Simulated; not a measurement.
# C2H4GaN (SMILES N=C=[CH][GaH2]) at BLYP/def2-SVP

What is the vertical ionisation energy of C2H4GaN at BLYP/def2-SVP? 

The calculation is run with an electronic-structure code.

48 further runs of the same task are left out: 48 set aside as unsound or not needed. Runs told in other sessions of the task aren't counted.

## (1) The structure to begin with

C2H4GaN has 8 atoms, charge 0, and is taken as a singlet. SMILES: `N=C=[CH][GaH2]`. The coordinates come from a PBE0-D4/def2-TZVP relaxation.

Bond lengths: N1–C2 1.214 Å, C2–C3 1.309 Å, C3–Ga4 1.931 Å, N1–H5 1.014 Å, C3–H6 1.084 Å, Ga4–H7 1.565 Å, Ga4–H8 1.565 Å. Angles: N1–C2–C3 173.8°, C2–C3–Ga4 119.1°, C2–N1–H5 119.2°, C2–C3–H6 118.2°, Ga4–C3–H6 122.7°, C3–Ga4–H7 118.3°, C3–Ga4–H8 118.1°, H7–Ga4–H8 123.7°.

## (2) The energy at BLYP/def2-SVP

File job.yaml:

```yaml
crystal:
  periodic: [false, false, false]
  atoms:
    - {symbol: N, position_ang: [0.336900, 2.061700, -0.854600]}
    - {symbol: C, position_ang: [0.365600, 1.114900, -0.096000]}
    - {symbol: C, position_ang: [0.472300, 0.025700, 0.622800]}
    - {symbol: Ga, position_ang: [-0.381300, -1.593600, 0.007200]}
    - {symbol: H, position_ang: [-0.411400, 2.740600, -0.770200]}
    - {symbol: H, position_ang: [1.040500, 0.073900, 1.545200]}
    - {symbol: H, position_ang: [-0.231900, -2.886400, 0.876300]}
    - {symbol: H, position_ang: [-1.190600, -1.536800, -1.330700]}
basis:
  gaussian: {orbitals: def2-SVP}
accuracy: high
hamiltonian: {xc: {name: BLYP}}
output: {orbitals: {seedname: orbitals}}
```

Run with:

```
$ dft run job.yaml --threads 1 --pin off --max-ram 3480MiB --events-out events.jsonl --progress --plain --runs-dir runs
```

Output:

```text
Warning: RAYON_NUM_THREADS=1 ignored (pool sized by the plan → 1); use --threads N
Functional definition: BLYP
  name "BLYP"
  parameter beta = 0.0042
  parameter a = 0.04918
  parameter b = 0.132
  parameter c = 0.2533
  parameter d = 0.349
  exchange = b88_x(beta = beta)
  correlation = lyp_c(a = a, b = b, c = c, d = d)
2065 factors; integrals over basis functions are off by at most 9.3e-9 eV
mean field evaluation 1: about -55985.8731 eV, gradient 7.1e1 eV
mean field evaluation 2: about -55942.5345 eV, gradient 1.3e2 eV
mean field evaluation 4: about -55995.5350 eV, gradient 2.0e1 eV
mean field evaluation 8: about -55996.6454 eV, gradient 2.4e-1 eV
mean field evaluation 16: about -55996.6364 eV, gradient 4.5e-5 eV
mean field -55996.63642296 eV, -2057.8384326604 hartree, gradient 9.9e-9 eV, S^2 0.000000; 0 other end points of the search recorded, 0 dependent functions left out
reference -55996.63647792 eV, -2057.8384346800 hartree; 27, 27 occupied and 67, 67 virtual orbitals, 2065 factors
Total energy: -55996.63647792 eV, -2057.8384346800 hartree
```

Wall time 6.9 s (1 thread of Arm Neoverse V1, shared host); peak memory 0.24 GiB.

## (3) The doublet cation

File run.yaml:

```yaml
crystal:
  periodic: [false, false, false]
  atoms:
    - {symbol: "N", position_ang: [0.336900, 2.061700, -0.854600]}
    - {symbol: C, position_ang: [0.365600, 1.114900, -0.096000]}
    - {symbol: C, position_ang: [0.472300, 0.025700, 0.622800]}
    - {symbol: Ga, position_ang: [-0.381300, -1.593600, 0.007200]}
    - {symbol: H, position_ang: [-0.411400, 2.740600, -0.770200]}
    - {symbol: H, position_ang: [1.040500, 0.073900, 1.545200]}
    - {symbol: H, position_ang: [-0.231900, -2.886400, 0.876300]}
    - {symbol: H, position_ang: [-1.190600, -1.536800, -1.330700]}
basis:
  gaussian:
    orbitals: def2-SVP
total_charge: 1
magnetization:
  spin_polarized: true
  initial_magnetization: 1
hamiltonian:
  xc: {name: BLYP}
accuracy: high
output: {orbitals: {seedname: orbitals}}
```

Run with:

```
$ dft run run.yaml --threads 1 --pin off --max-ram 3480MiB --events-out events.jsonl --progress --plain --runs-dir runs
```

Output, shortened:

```text
Warning: RAYON_NUM_THREADS=1 ignored (pool sized by the plan → 1); use --threads N
[... 9 set-up lines as earlier in the session ...]
2062 factors; integrals over basis functions are off by at most 9.3e-9 eV
mean field evaluation 1: about -55964.6162 eV, gradient 6.5e1 eV
mean field evaluation 2: about -55727.7045 eV, gradient 1.6e2 eV
mean field evaluation 4: about -55977.7406 eV, gradient 4.1e1 eV
mean field evaluation 8: about -55987.5016 eV, gradient 4.9e0 eV
mean field evaluation 16: about -55987.5076 eV, gradient 4.3e0 eV
mean field evaluation 32: about -55987.7005 eV, gradient 1.1e-1 eV
mean field -55987.71735909 eV, -2057.5106631086 hartree, gradient 1.7e-8 eV, S^2 0.755736; 4 other end points of the search recorded, 0 dependent functions left out
reference -55987.71741423 eV, -2057.5106651352 hartree; 27, 26 occupied and 67, 68 virtual orbitals, 2062 factors
Total energy: -55987.71741423 eV, -2057.5106651352 hartree
```

It took 24 s on 1 thread of Arm Neoverse V1, shared host; peak memory 0.31 GiB.

## (4) What came out

Level: BLYP/def2-SVP.

| quantity | value |
| --- | --- |
| singlet C2H4GaN: total energy | -2057.83843 Eh |
| singlet C2H4GaN: HOMO energy | -5.69 eV |
| singlet C2H4GaN: LUMO energy | -2.08 eV |
| singlet C2H4GaN: HOMO–LUMO gap | 3.61 eV |
| doublet cation: total energy | -2057.51067 Eh |
| doublet cation: HOMO energy (highest over α and β) | -12.13 eV |
| doublet cation: LUMO energy (lowest over α and β) | -12.07 eV |
| doublet cation: ⟨S²⟩ | 0.756 |
| vertical ionisation energy (to the doublet cation) | 8.919 eV |

**Reading.** The vertical ionisation energy comes to 8.92 eV (861 kJ/mol). The negative HOMO energy of the first species, 5.69 eV, lies 3.23 eV below that difference.
